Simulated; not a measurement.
# AlIn3N4: the cost of one run

Method: DFT PBE, scalar-relativistic, plane waves, PAW.

### Step 1. Starting point

Symmetry: P4/mmm, No. 123, tetragonal system. Conventional cell: a = 3.612 Å, b = 3.612 Å, c = 10.216 Å, α = 90.00°, β = 90.00°, γ = 90.00°. Al (site symmetry 4/mmm) is surrounded by 6 N at 2.55 Å. Around In (site symmetry 4mm) lie 6 N at 2.55 Å. In (site symmetry 4/mmm) has 6 N at 2.55 Å as nearest neighbours. N (site symmetry 4/mmm) has 6 In at 2.55 Å as nearest neighbours. N (site symmetry 4mm) has 1 Al at 2.55 Å and 5 In at 2.55 Å as nearest neighbours. N (site symmetry 4/mmm) is surrounded by 2 In at 2.55 Å and 4 Al at 2.55 Å.

Structure file:

```cif
data_structure
_symmetry_space_group_name_H-M 'P 1'
_symmetry_Int_Tables_number 1
_cell_length_a 3.6120
_cell_length_b 3.6120
_cell_length_c 10.2162
_cell_angle_alpha 90.000
_cell_angle_beta 90.000
_cell_angle_gamma 90.000
_cell_volume 133.28
loop_
_atom_site_label
_atom_site_type_symbol
_atom_site_fract_x
_atom_site_fract_y
_atom_site_fract_z
_atom_site_occupancy
Al1 Al 0.50000 0.50000 0.50000 1
In1 In 0.00000 0.00000 0.25000 1
In2 In 0.00000 0.00000 0.75000 1
In3 In 0.50000 0.50000 0.00000 1
N1 N 0.00000 0.00000 0.00000 1
N2 N 0.50000 0.50000 0.25000 1
N3 N 0.00000 0.00000 0.50000 1
N4 N 0.50000 0.50000 0.75000 1
```

The start is an ordering of an alloy on its end members' structure types: elements ordered on the sites of the InN type, Al/In on In (P4/mmm, No. 123).

### Step 2. Probe: one point on a coarse mesh

input.yaml

```yaml
crystal:
  lattice:
    - [3.61195885, 0.0, 0.0]
    - [0.0, 3.61195885, 0.0]
    - [0.0, 0.0, 10.21616237]
  atoms:
    - { symbol: Al, position: [0.5, 0.5, 0.5] }
    - { symbol: In, position: [0.0, 0.0, 0.25] }
    - { symbol: In, position: [0.0, 0.0, 0.75] }
    - { symbol: In, position: [0.5, 0.5, 0.0] }
    - { symbol: "N", position: [0.0, 0.0, 0.0] }
    - { symbol: "N", position: [0.5, 0.5, 0.25] }
    - { symbol: "N", position: [0.0, 0.0, 0.5] }
    - { symbol: "N", position: [0.5, 0.5, 0.75] }
basis:
  ecutwfc: 420
kpoints:
  mp_grid: { grid: [6, 6, 2] }
hamiltonian:
  xc: pbe
scf:
  occupations: { method: gaussian, width: 0.1 }
  lower_state_search: "off"
output:
  forces: true
  stress: true
  eigenvalues: true
```

The run is started by

```sh
> dft run input.yaml --threads 1 --pin off --max-ram 2560MiB --backend cpu --events-out ev --progress --plain --runs-dir out
```

**Question.** How long does this run take on 1 thread of Arm Neoverse V2, shared host, and how much memory does it need?

About 6.3 s, with a peak of 0.39 GiB.
